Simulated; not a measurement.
# Li2Cu: what a guessed cell relaxes into, part 2 of 3

The task: take a trial cell of Li2Cu to zero force and stress.

DFT PBE, scalar-relativistic, plane waves, PAW.

## (3) Coarse relaxation

File input.yaml:

```yaml
crystal:
  lattice:
    - [0.0, 3.81115693, 3.81115693]
    - [3.81115693, 0.0, 3.81115693]
    - [3.81115693, 3.81115693, 0.0]
  atoms:
    - { symbol: Li, position: [0.5, 0.0, 0.0] }
    - { symbol: Li, position: [0.0, 0.5, 0.5] }
    - { symbol: Li, position: [0.0, 0.5, 0.0] }
    - { symbol: Li, position: [0.5, 0.0, 0.5] }
    - { symbol: Li, position: [0.0, 0.0, 0.5] }
    - { symbol: Li, position: [0.5, 0.5, 0.0] }
    - { symbol: Cu, position: [0.25, 0.25, 0.25] }
    - { symbol: Cu, position: [0.75, 0.75, 0.75] }
    - { symbol: Cu, position: [0.5, 0.5, 0.5] }
basis:
  ecutwfc: 420
kpoints:
  mp_grid: { grid: [4, 4, 4] }
hamiltonian:
  xc: pbe
scf:
  occupations: { method: gaussian, width: 0.1 }
  lower_state_search: "off"
output:
  forces: true
  stress: true
  eigenvalues: true
relax:
  adjacent_minimum: "off"
  f_tol: 0.04
  max_steps: 70
  cell: { stress_tol: 0.4 }
```

Launch:

```bash
> dft run input.yaml --threads 1 --pin off --max-ram 2048MiB --backend cpu --events-out ev --progress --plain --runs-dir out
```

The log of the run:

```text
Warning: RAYON_NUM_THREADS=1 ignored (pool sized by the plan → 1); use --threads N
Engine: dft, x86_64-unknown-linux-gnu
Pseudopotentials: kind: paw
Pseudopotential: Li, paw, valence charge 3, recommended cutoff 420 eV (normal), Li.paw
Pseudopotential: Cu, paw, valence charge 19, recommended cutoff 420 eV (normal), Cu.paw
Functional definition: PBE
  parameter kappa = 0.804
  parameter beta = 0.06672455060314922
  exchange = pbe_x(kappa = kappa, mu = beta*pi^2/3)
  correlation = pbe_c(beta = beta)
Crystal: 9 atoms, lattice volume = 110.713 Å³
Basis set: ecut = 420 eV, 2109 PW (Γ), exchange–correlation on 80×80×80 points (8 copies of the dense FFT grid, shifted against one another)
Bands: 47, of which v1, the nominal top of the filled ones, is band 38 counted from 1 (37 counted from 0)
Symmetry: 48 space group operations
Space group: Fm-3m (ITA 225), of the structure as read, at distance tolerance 4.8e-5 Å
k-points: 8 of 64
Non-local potential: Li, projectors of the file, l = 0: 3, l = 1: 2, l = 2: 1
Non-local potential: Cu, projectors of the file, l = 0: 3, l = 1: 2, l = 2: 3, l = 3: 1
PAW form: soft (Blöchl's): semilocal exchange-correlation on the pseudo side does not see the compensation charge
PAW one-centre angular grid: Li, 110 points (default); XC on 64 Gauss nodes
PAW one-centre angular grid: Cu, 590 points (default); XC on 64 Gauss nodes
Initial density: superposition of atomic densities (neutral atoms: chi_scale 0, normalization atom), corrected by the library's trained network
Initial wavefunctions: pseudopotential atomic-orbital guess
Functional: x = pbe(κ = 0.804, μ = 0.2195149727645171), c = pbe(β = 0.06672455060314922)
SCF iter   1: F=—  HF=-21094.469125 eV  |F-HF|=—  |Δ(HF+E_count)|=         —  Δρ=1.25e-2  dr2=1.28e-1  ethr=1.77e-3  ⟨swp⟩=8.4  Hψ=1564  notcnv=0  defer=7
preconditioner: auto → LDOS  [insulator: Δε(μ)=0.257 eV  Ē_g=7.387 eV  σ=0.100 eV  W_gap=0.80  n_scr=26 (ndim 8)  ℏωp=22.0 eV  f_vac=0.040  D(μ)=2.09/eV (n_scr^D=14)  ε∞_Penn≈9.9  β→1.0]
SCF iter   2: F=—  HF=-21094.590718 eV  |F-HF|=—  |Δ(HF+E_count)|=   1.22e-1  Δρ=3.24e-2  dr2=7.28e-1  ethr=1.70e-4  ⟨swp⟩=2.0  Hψ=794  notcnv=0  defer=22
SCF iter   3: F=—  HF=-21094.473391 eV  |F-HF|=—  |Δ(HF+E_count)|=   1.17e-1  Δρ=1.44e-2  dr2=1.59e-1  ethr=1.70e-4  ⟨swp⟩=2.0  Hψ=777  notcnv=0  defer=20
SCF iter   4: F=—  HF=-21094.449274 eV  |F-HF|=—  |Δ(HF+E_count)|=   2.41e-2  Δρ=2.56e-3  dr2=5.04e-3  ethr=1.70e-4  ⟨swp⟩=2.0  Hψ=548  notcnv=0  defer=9
SCF iter   5: F=—  HF=-21094.448091 eV  |F-HF|=—  |Δ(HF+E_count)|=   1.18e-3  Δρ=4.64e-4  dr2=1.73e-4  ethr=6.72e-6  ⟨swp⟩=2.0  Hψ=488  notcnv=0  defer=9
SCF iter   6: F=—  HF=-21094.448094 eV  |F-HF|=—  |Δ(HF+E_count)|=   3.37e-6  Δρ=8.24e-5  dr2=1.20e-5  ethr=2.31e-7  ⟨swp⟩=2.0  Hψ=507  notcnv=0  defer=9
SCF iter   7: F=—  HF=-21094.448085 eV  |F-HF|=—  |Δ(HF+E_count)|=   8.81e-6  Δρ=1.04e-4  dr2=1.06e-5  ethr=1.59e-8  ⟨swp⟩=2.0  Hψ=413  notcnv=0  defer=9
SCF iter   8: F=-21094.448084 eV  HF=-21094.448084 eV  |F-HF|=7.04e-8  |Δ(HF+E_count)|=   1.49e-6  Δρ=8.78e-6  dr2=8.56e-8  ethr=1.33e-10  ⟨swp⟩=8.5  Hψ=1699  notcnv=0
SCF 1 converged in 8 iterations: F = -21094.448084 eV  dr2 = 8.56e-8
relax step   1: F+E_penalty+E_count = -21094.44808367 eV  Δ(F+E_penalty+E_count) = +0.000e0 eV  max|allowed force component| = 1.927e-18 eV/Å  Δτ_max = 0.0000 Å  P = +31.496 GPa  Ω = 110.713 Å³  (8 SCF iters, dr2 threshold 1.00e-7 eV, accepted)
Crystal: 9 atoms, lattice volume = 126.063 Å³
Basis set: ecut = 420 eV, 2445 PW (Γ), exchange–correlation on 80×80×80 points (8 copies of the dense FFT grid, shifted against one another)
Initial density: handed on by an earlier stage of this run
Initial wavefunctions: those handed on with the density
iter 1 solved again at ethr=1.05e-3 eV; its pass at ethr=3.10e-3 eV (dr2=7.85e-1 eV) is discarded
SCF iter   1: F=—  HF=-21096.989515 eV  |F-HF|=—  |Δ(HF+E_count)|=         —  Δρ=2.65e-2  dr2=7.89e-1  ethr=1.05e-3  ⟨swp⟩=1.1  Hψ=1851  notcnv=0
preconditioner: auto → LDOS  [insulator: Δε(μ)=0.255 eV  Ē_g=7.025 eV  σ=0.100 eV  W_gap=0.83  n_scr=26 (ndim 8)  ℏωp=20.7 eV  f_vac=0.060  D(μ)=2.21/eV (n_scr^D=14)  ε∞_Penn≈9.6  β→1.0]
SCF iter   2: F=—  HF=-21100.031510 eV  |F-HF|=—  |Δ(HF+E_count)|=    3.04e0  Δρ=2.96e-1  dr2=9.12e1  ethr=1.05e-3  ⟨swp⟩=4.0  Hψ=953  notcnv=0  recentre
SCF iter   3: F=—  HF=-21096.928176 eV  |F-HF|=—  |Δ(HF+E_count)|=    3.10e0  Δρ=2.06e-2  dr2=4.94e-1  ethr=1.05e-3  ⟨swp⟩=3.9  Hψ=920  notcnv=0  defer=26
SCF iter   4: F=—  HF=-21096.870038 eV  |F-HF|=—  |Δ(HF+E_count)|=   5.81e-2  Δρ=1.22e-2  dr2=1.85e-1  ethr=6.58e-4  ⟨swp⟩=1.4  Hψ=449  notcnv=0  defer=22
SCF iter   5: F=—  HF=-21096.848309 eV  |F-HF|=—  |Δ(HF+E_count)|=   2.17e-2  Δρ=6.33e-3  dr2=5.16e-2  ethr=2.47e-4  ⟨swp⟩=1.0  Hψ=440  notcnv=0  defer=22
SCF iter   6: F=—  HF=-21096.843125 eV  |F-HF|=—  |Δ(HF+E_count)|=   5.18e-3  Δρ=3.18e-3  dr2=1.39e-2  ethr=6.88e-5  ⟨swp⟩=1.4  Hψ=359  notcnv=0  defer=22
SCF iter   7: F=—  HF=-21096.841321 eV  |F-HF|=—  |Δ(HF+E_count)|=   1.80e-3  Δρ=8.20e-4  dr2=8.54e-4  ethr=1.86e-5  ⟨swp⟩=2.0  Hψ=407  notcnv=0  defer=22
SCF iter   8: F=—  HF=-21096.841267 eV  |F-HF|=—  |Δ(HF+E_count)|=   5.45e-5  Δρ=2.01e-4  dr2=5.36e-5  ethr=1.14e-6  ⟨swp⟩=2.0  Hψ=491  notcnv=0  defer=22
SCF iter   9: F=—  HF=-21096.841261 eV  |F-HF|=—  |Δ(HF+E_count)|=   5.59e-6  Δρ=6.04e-5  dr2=3.94e-6  ethr=7.15e-8  ⟨swp⟩=2.0  Hψ=470  notcnv=0  defer=22
SCF iter  10: F=-21096.841261 eV  HF=-21096.841262 eV  |F-HF|=9.36e-8  |Δ(HF+E_count)|=   2.38e-7  Δρ=1.17e-5  dr2=1.57e-7  ethr=1.20e-9  ⟨swp⟩=9.8  Hψ=1610  notcnv=0
SCF 2 converged in 10 iterations: F = -21096.841261 eV  dr2 = 1.57e-7
relax step   2: F+E_penalty+E_count = -21096.84126142 eV  Δ(F+E_penalty+E_count) = -2.393e0 eV  max|allowed force component| = 6.810e-18 eV/Å  Δτ_max = 0.0000 Å  P = +19.484 GPa  Ω = 126.063 Å³  energy of the carried Pulay correction = -3.193e-3 eV  (10 SCF iters, dr2 threshold 9.00e-7 eV, accepted)
Crystal: 9 atoms, lattice volume = 144.556 Å³
Basis set: ecut = 420 eV, 2741 PW (Γ), exchange–correlation on 80×80×80 points (8 copies of the dense FFT grid, shifted against one another)
iter 1 solved again at ethr=1.13e-3 eV; its pass at ethr=3.10e-3 eV (dr2=8.46e-1 eV) is discarded
SCF iter   1: F=—  HF=-21098.682058 eV  |F-HF|=—  |Δ(HF+E_count)|=         —  Δρ=2.52e-2  dr2=8.49e-1  ethr=1.13e-3  ⟨swp⟩=1.1  Hψ=1966  notcnv=0
preconditioner: auto → LDOS  [insulator: Δε(μ)=0.255 eV  Ē_g=6.486 eV  σ=0.100 eV  W_gap=0.86  n_scr=26 (ndim 8)  ℏωp=19.3 eV  f_vac=0.077  D(μ)=2.30/eV (n_scr^D=14)  ε∞_Penn≈9.8  β→1.0]
SCF iter   2: F=—  HF=-21101.743881 eV  |F-HF|=—  |Δ(HF+E_count)|=    3.06e0  Δρ=2.91e-1  dr2=1.04e2  ethr=1.13e-3  ⟨swp⟩=4.0  Hψ=946  notcnv=0  recentre
SCF iter   3: F=—  HF=-21098.623062 eV  |F-HF|=—  |Δ(HF+E_count)|=    3.12e0  Δρ=2.03e-2  dr2=5.68e-1  ethr=1.13e-3  ⟨swp⟩=3.8  Hψ=940  notcnv=0  defer=21
SCF iter   4: F=—  HF=-21098.559198 eV  |F-HF|=—  |Δ(HF+E_count)|=   6.39e-2  Δρ=1.31e-2  dr2=2.48e-1  ethr=7.57e-4  ⟨swp⟩=1.0  Hψ=440  notcnv=0  defer=21
SCF iter   5: F=—  HF=-21098.528269 eV  |F-HF|=—  |Δ(HF+E_count)|=   3.09e-2  Δρ=6.89e-3  dr2=7.19e-2  ethr=3.31e-4  ⟨swp⟩=1.0  Hψ=440  notcnv=0  defer=21
SCF iter   6: F=—  HF=-21098.520635 eV  |F-HF|=—  |Δ(HF+E_count)|=   7.63e-3  Δρ=2.94e-3  dr2=1.45e-2  ethr=9.58e-5  ⟨swp⟩=2.0  Hψ=380  notcnv=0  defer=21
SCF iter   7: F=—  HF=-21098.518918 eV  |F-HF|=—  |Δ(HF+E_count)|=   1.72e-3  Δρ=1.33e-3  dr2=2.81e-3  ethr=1.94e-5  ⟨swp⟩=1.8  Hψ=379  notcnv=0  defer=21
SCF iter   8: F=—  HF=-21098.518622 eV  |F-HF|=—  |Δ(HF+E_count)|=   2.96e-4  Δρ=1.09e-4  dr2=3.06e-5  ethr=3.74e-6  ⟨swp⟩=2.0  Hψ=483  notcnv=0  defer=21
SCF iter   9: F=—  HF=-21098.518622 eV  |F-HF|=—  |Δ(HF+E_count)|=   2.32e-7  Δρ=8.51e-5  dr2=1.33e-5  ethr=4.08e-8  ⟨swp⟩=2.1  Hψ=520  notcnv=0  defer=21
SCF iter  10: F=—  HF=-21098.518622 eV  |F-HF|=—  |Δ(HF+E_count)|=   2.77e-7  Δρ=5.11e-5  dr2=3.22e-6  ethr=1.77e-8  ⟨swp⟩=1.8  Hψ=377  notcnv=0  defer=21
SCF iter  11: F=-21098.518621 eV  HF=-21098.518621 eV  |F-HF|=1.34e-7  |Δ(HF+E_count)|=   2.17e-7  Δρ=1.17e-5  dr2=1.62e-7  ethr=1.20e-9  ⟨swp⟩=9.9  Hψ=1691  notcnv=0
SCF 3 converged in 11 iterations: F = -21098.518621 eV  dr2 = 1.62e-7
relax step   3: F+E_penalty+E_count = -21098.51862131 eV  Δ(F+E_penalty+E_count) = -1.677e0 eV  max|allowed force component| = 3.951e-18 eV/Å  Δτ_max = 0.0000 Å  P = +10.246 GPa  Ω = 144.556 Å³  energy of the carried Pulay correction = -6.535e-3 eV  (11 SCF iters, dr2 threshold 9.00e-7 eV, accepted)
[... 15 lines left out ...]
relax step   4: F+E_penalty+E_count = -21099.31779437 eV  Δ(F+E_penalty+E_count) = -7.992e-1 eV  max|allowed force component| = 5.525e-18 eV/Å  Δτ_max = 0.0000 Å  P = +2.290 GPa  Ω = 165.316 Å³  energy of the carried Pulay correction = -9.763e-3 eV  (10 SCF iters, dr2 threshold 9.00e-7 eV, accepted)
[... 14 lines left out ...]
relax step   5: F+E_penalty+E_count = -21099.35945454 eV  Δ(F+E_penalty+E_count) = -4.166e-2 eV  max|allowed force component| = 7.597e-18 eV/Å  Δτ_max = 0.0000 Å  P = -0.379 GPa  Ω = 172.433 Å³  energy of the carried Pulay correction = -1.076e-2 eV  (9 SCF iters, dr2 threshold 9.00e-7 eV, accepted)
[... 15 lines left out ...]
relax step   6: F+E_penalty+E_count = -21099.77482262 eV  Δ(F+E_penalty+E_count) = -4.154e-1 eV  max|allowed force component| = 4.578e-18 eV/Å  Δτ_max = 0.0000 Å  P = +3.945 GPa  Ω = 172.433 Å³  stress off target by 3.95e0 GPa  SCF on the basis re-selected at this cell (its energy is not comparable with the rows above)  (10 SCF iters)
[... 14 lines left out ...]
relax step   7: F+E_penalty+E_count = -21099.98785582 eV  Δ(F+E_penalty+E_count) = -2.130e-1 eV  max|allowed force component| = 5.782e-18 eV/Å  Δτ_max = 0.0000 Å  P = +2.303 GPa  Ω = 183.592 Å³  energy of the carried Pulay correction = -1.909e-3 eV  (8 SCF iters, dr2 threshold 9.00e-7 eV, accepted)
[... 14 lines left out ...]
relax step   8: F+E_penalty+E_count = -21100.12624850 eV  Δ(F+E_penalty+E_count) = -1.384e-1 eV  max|allowed force component| = 1.108e-17 eV/Å  Δτ_max = 0.0000 Å  P = +0.319 GPa  Ω = 201.882 Å³  energy of the carried Pulay correction = -6.558e-3 eV  (9 SCF iters, dr2 threshold 9.00e-7 eV, accepted)
iter 1 solved again at ethr=2.15e-6 eV; its pass at ethr=3.10e-3 eV (dr2=1.61e-3 eV) is discarded
SCF iter   1: F=—  HF=-21100.042602 eV  |F-HF|=—  |Δ(HF+E_count)|=         —  Δρ=1.38e-3  dr2=8.98e-4  ethr=2.15e-6  ⟨swp⟩=2.0  Hψ=2254  notcnv=0
preconditioner: auto → LDOS  [insulator: Δε(μ)=0.164 eV  Ē_g=5.020 eV  σ=0.100 eV  W_gap=0.73  n_scr=50 (ndim 8)  ℏωp=16.3 eV  f_vac=0.091  D(μ)=2.50/eV (n_scr^D=14)  ε∞_Penn≈11.6  β→1.0]
SCF iter   2: F=—  HF=-21100.130762 eV  |F-HF|=—  |Δ(HF+E_count)|=   8.82e-2  Δρ=1.47e-3  dr2=3.96e-3  ethr=1.20e-6  ⟨swp⟩=3.4  Hψ=771  notcnv=0  recentre
SCF iter   3: F=—  HF=-21100.109548 eV  |F-HF|=—  |Δ(HF+E_count)|=   2.12e-2  Δρ=8.35e-4  dr2=3.20e-4  ethr=1.20e-6  ⟨swp⟩=2.0  Hψ=651  notcnv=0
SCF iter   4: F=—  HF=-21100.126862 eV  |F-HF|=—  |Δ(HF+E_count)|=   1.73e-2  Δρ=3.49e-4  dr2=1.26e-4  ethr=4.27e-7  ⟨swp⟩=2.0  Hψ=531  notcnv=0
SCF iter   5: F=—  HF=-21100.129882 eV  |F-HF|=—  |Δ(HF+E_count)|=   3.02e-3  Δρ=4.24e-4  dr2=2.43e-4  ethr=1.68e-7  ⟨swp⟩=2.0  Hψ=582  notcnv=0  recentre
SCF iter   6: F=—  HF=-21100.129729 eV  |F-HF|=—  |Δ(HF+E_count)|=   1.53e-4  Δρ=9.94e-5  dr2=2.01e-6  ethr=1.68e-7  ⟨swp⟩=2.0  Hψ=511  notcnv=0
SCF iter   7: F=—  HF=-21100.130114 eV  |F-HF|=—  |Δ(HF+E_count)|=   3.86e-4  Δρ=9.43e-6  dr2=4.21e-7  ethr=2.68e-9  ⟨swp⟩=2.0  Hψ=530  notcnv=0
SCF iter   8: F=—  HF=-21100.130115 eV  |F-HF|=—  |Δ(HF+E_count)|=   4.99e-7  Δρ=3.09e-6  dr2=1.14e-8  ethr=5.61e-10  ⟨swp⟩=2.0  Hψ=530  notcnv=0
SCF iter   9: F=-21100.130115 eV  HF=-21100.130115 eV  |F-HF|=4.55e-10  |Δ(HF+E_count)|=   1.94e-8  Δρ=7.84e-7  dr2=3.48e-9  ethr=7.68e-12  ⟨swp⟩=4.1  Hψ=1171  notcnv=0
SCF 9 converged in 9 iterations: F = -21100.130115 eV  dr2 = 3.48e-9
relax step   9: F+E_penalty+E_count = -21100.13011480 eV  Δ(F+E_penalty+E_count) = -3.866e-3 eV  max|allowed force component| = 1.927e-18 eV/Å  Δτ_max = 0.0000 Å  P = +0.341 GPa  Ω = 201.882 Å³  stress off target by 3.41e-1 GPa  SCF on the basis re-selected at this cell (its energy is not comparable with the rows above)  (9 SCF iters)
basis re-selected at this cell: Δ(F+E_penalty+E_count) = -3.866e-3 eV, ΔP = +0.022 GPa vs the last step (what re-selecting the basis moved, of the pressure what is left beyond the Pulay correction that the steps carried, after the strain that the cell walked since its last selection, with what the two solves' SCF thresholds leave and, on support functions, any second-order correction that the steps lacked; it is no measure of the basis error at this ecutwfc). This SCF's stress stands 3.41e-1 GPa from its target on what of the cell is left free (relax.cell.stress_tol is 4.00e-1 GPa) and its largest allowed force component is 1.93e-18 eV/Å (relax.f_tol is 4.00e-2 eV/Å): within both
SCF converged after 9 iterations
Free energy (F): -21100.130115 eV
Harris-Foulkes:  -21100.130115 eV  (|F-HF|=4.55e-10)
Internal energy: -21100.117365 eV  (E = F + TS)
E sigma→0 (E₀):  -21100.123740 eV
Entropy (-TS):   -0.012750 eV (-1.417 meV/atom)
Fermi energy:    2.682946 eV
--- Per-component energies (eV) ---
  E_band       = -2378.900015
  E_kinetic    = 1031.456832
  E_local      = -20636.545949  (includes V_loc(G=0)·N_el)
  E_nonlocal   = 987.063543
  E_hartree    = 9060.163202
  E_xc         = -323.469498
  E_vxc        = -416.534792  (∫ρ·V_xc dr)
  E_paw        = -5132.382241  (= ΣΔE_a)
  E_vpaw       = -1464.673230  (= ΣTr[D̂ρ^β])
  E_aug_tail   = 0.000813  (compensation charges beyond the density's cutoff)
  E_ewald      = -6086.404066
  E_smearing   = -0.012750  (= −TS)
  E_closure    = 0.000000  (closes the sum)
  Σ components = -21100.130115   (vs F -21100.130115, Δ=0.00e0)
--- Forces (eV/Å), atoms counted from 1 ---
  atom   1  Li     0.00000000    -0.00000000    -0.00000000
  atom   2  Li     0.00000000    -0.00000000    -0.00000000
  atom   3  Li     0.00000000    -0.00000000     0.00000000
  atom   4  Li     0.00000000    -0.00000000     0.00000000
  atom   5  Li     0.00000000    -0.00000000    -0.00000000
  atom   6  Li     0.00000000    -0.00000000     0.00000000
  atom   7  Cu    -0.00000000     0.00000000     0.00000000
  atom   8  Cu    -0.00000000    -0.00000000    -0.00000000
  atom   9  Cu     0.00000000    -0.00000000     0.00000000
  max |Σ_I F_I| component: 3.47e-18 eV/Å
--- Stress (GPa, compression-positive) ---
        0.341134      -0.000000       0.000000
       -0.000000       0.341134       0.000000
        0.000000       0.000000       0.341134
  P = ⅓ Tr σ = 0.3411 GPa (3.411 kbar)
--- Band table (eV; the first three rows and the last of 8) ---
  k-point 0: bands = ["-109.9176", "-109.9175", "-108.8418", "-67.3081", "-67.3081", "-67.3081", "-67.3080", "-67.3080", "-67.3080", "-66.2411", "-66.2411", "-66.2411", "-43.8296", "-43.8236", "-43.8236", "-43.8236", "-43.8214", "-43.8214", "-1.7845", "-0.3227", "-0.3227", "-0.3227", "-0.3151", "-0.3151", "-0.2897", "-0.2495", "-0.2495", "-0.1420", "-0.1420", "-0.1420", "0.9189", "0.9189", "0.9189", "0.9748", "0.9748", "2.7968", "3.1974", "3.1974", "3.1974", "4.0357", "4.0357", "4.0357", "4.0515", "4.0515", "4.0515", "6.0420", "7.6486"]
  k-point 1: bands = ["-109.9176", "-109.9176", "-108.8418", "-67.3081", "-67.3081", "-67.3081", "-67.3080", "-67.3080", "-67.3080", "-66.2411", "-66.2411", "-66.2411", "-43.8287", "-43.8245", "-43.8233", "-43.8233", "-43.8217", "-43.8217", "-1.5618", "-0.4434", "-0.3077", "-0.3052", "-0.3052", "-0.2891", "-0.2891", "-0.2581", "-0.2581", "-0.1622", "-0.1610", "-0.1610", "0.9205", "0.9205", "0.9673", "0.9673", "0.9726", "1.6010", "2.8503", "2.9993", "2.9993", "3.5877", "3.5877", "4.3320", "4.9789", "4.9789", "5.8798", "7.2710", "7.6316"]
  k-point 2: bands = ["-109.9176", "-109.9176", "-108.8418", "-67.3081", "-67.3081", "-67.3080", "-67.3080", "-67.3080", "-67.3080", "-66.2411", "-66.2411", "-66.2411", "-43.8266", "-43.8266", "-43.8225", "-43.8225", "-43.8225", "-43.8225", "-1.0975", "-0.8409", "-0.2811", "-0.2811", "-0.2806", "-0.2806", "-0.2617", "-0.2197", "-0.2197", "-0.2157", "-0.2157", "-0.2144", "0.8263", "0.9177", "0.9177", "0.9648", "0.9648", "1.2723", "2.3609", "2.8414", "2.8414", "3.4541", "3.4541", "5.3181", "6.0938", "6.0938", "6.5237", "6.5917", "6.5917"]
  k-point 7: bands = ["-109.9176", "-109.9176", "-108.8418", "-67.3081", "-67.3081", "-67.3081", "-67.3081", "-67.3080", "-67.3080", "-66.2411", "-66.2411", "-66.2411", "-43.8259", "-43.8259", "-43.8237", "-43.8237", "-43.8221", "-43.8221", "-0.7248", "-0.7248", "-0.4686", "-0.3057", "-0.3057", "-0.2799", "-0.2528", "-0.2528", "-0.2023", "-0.2023", "-0.1753", "-0.1632", "0.3463", "0.9040", "0.9415", "0.9638", "0.9801", "0.9801", "1.5948", "3.0061", "3.0061", "4.2937", "4.5621", "4.6363", "4.6696", "6.9951", "6.9951", "7.4275", "8.0586"]
--- Relaxed structure (7 steps of the walk, 7 accepted, 2 SCFs on fresh bases) ---
  F+E_penalty+E_count = -21100.13011480 eV   max|allowed force component| = 1.927e-18 eV/Å   (the final SCF, on the basis selected at the relaxed cell)
  cell:  # Å, volume = 201.8824 Å³
    - [1.7770108680786708e-33, 4.656105368107063, 4.656105368107063]
    - [4.656105368107063, -1.0429588345896494e-33, 4.656105368107063]
    - [4.656105368107063, 4.656105368107063, -7.1175978084510254e-34]
  atoms:
    - { symbol: Li, position: [0.5, 0.0, 0.0] }
    - { symbol: Li, position: [0.0, 0.5, 0.5] }
    - { symbol: Li, position: [0.0, 0.5, 0.0] }
    - { symbol: Li, position: [0.5, 0.0, 0.5] }
    - { symbol: Li, position: [-2.07498651624056e-34, -2.07498651624056e-34, 0.5] }
    - { symbol: Li, position: [0.5, 0.5, 0.0] }
    - { symbol: Cu, position: [0.25, 0.25, 0.25] }
    - { symbol: Cu, position: [0.75, 0.75, 0.75] }
    - { symbol: Cu, position: [0.5, 0.5, 0.5] }
```

Run time: 39 s. Hardware: 1 thread of Intel Xeon Platinum 8259CL at 2.50GHz (Skylake/Cascade Lake), shared host; peak memory 0.53 GiB.

Step by step:

```csv
step,energy from step 1 (eV/cell),largest force component (eV/Å),pressure (GPa),volume (Å³)
1,0.0000,0.0000,31.50,110.71
2,-2.3932,0.0000,19.48,126.06
3,-4.0705,0.0000,10.25,144.56
4,-4.8697,0.0000,2.29,165.32
5,-4.9114,0.0000,-0.38,172.43
6,-5.3267,0.0000,3.95,172.43
7,-5.5398,0.0000,2.30,183.59
8,-5.6782,0.0000,0.32,201.88
9,-5.6820,0.0000,0.34,201.88
```

Step 1 is the start. Steps 6, 9 each repeat the geometry before them on a plane-wave basis chosen anew, so the energy can jump there without any move.

Lengths and angles in the start's conventional setting:

|  | before | after | change |
| --- | --- | --- | --- |
| a (Å) | 7.622 | 9.312 | +22.2 % |
| b (Å) | 7.622 | 9.312 | +22.2 % |
| c (Å) | 7.622 | 9.312 | +22.2 % |
| volume (Å³/atom) | 12.30 | 22.43 | +82.3 % |
| shortest distance (Å) | 1.906 | 2.328 | +22.2 % |
| space group (0.01 Å) | Fm-3m | Fm-3m | same |

Forces and stress were held to the start's 48 operations: a distortion of lower symmetry was not tested.

(Continued in part 3 of 3.)
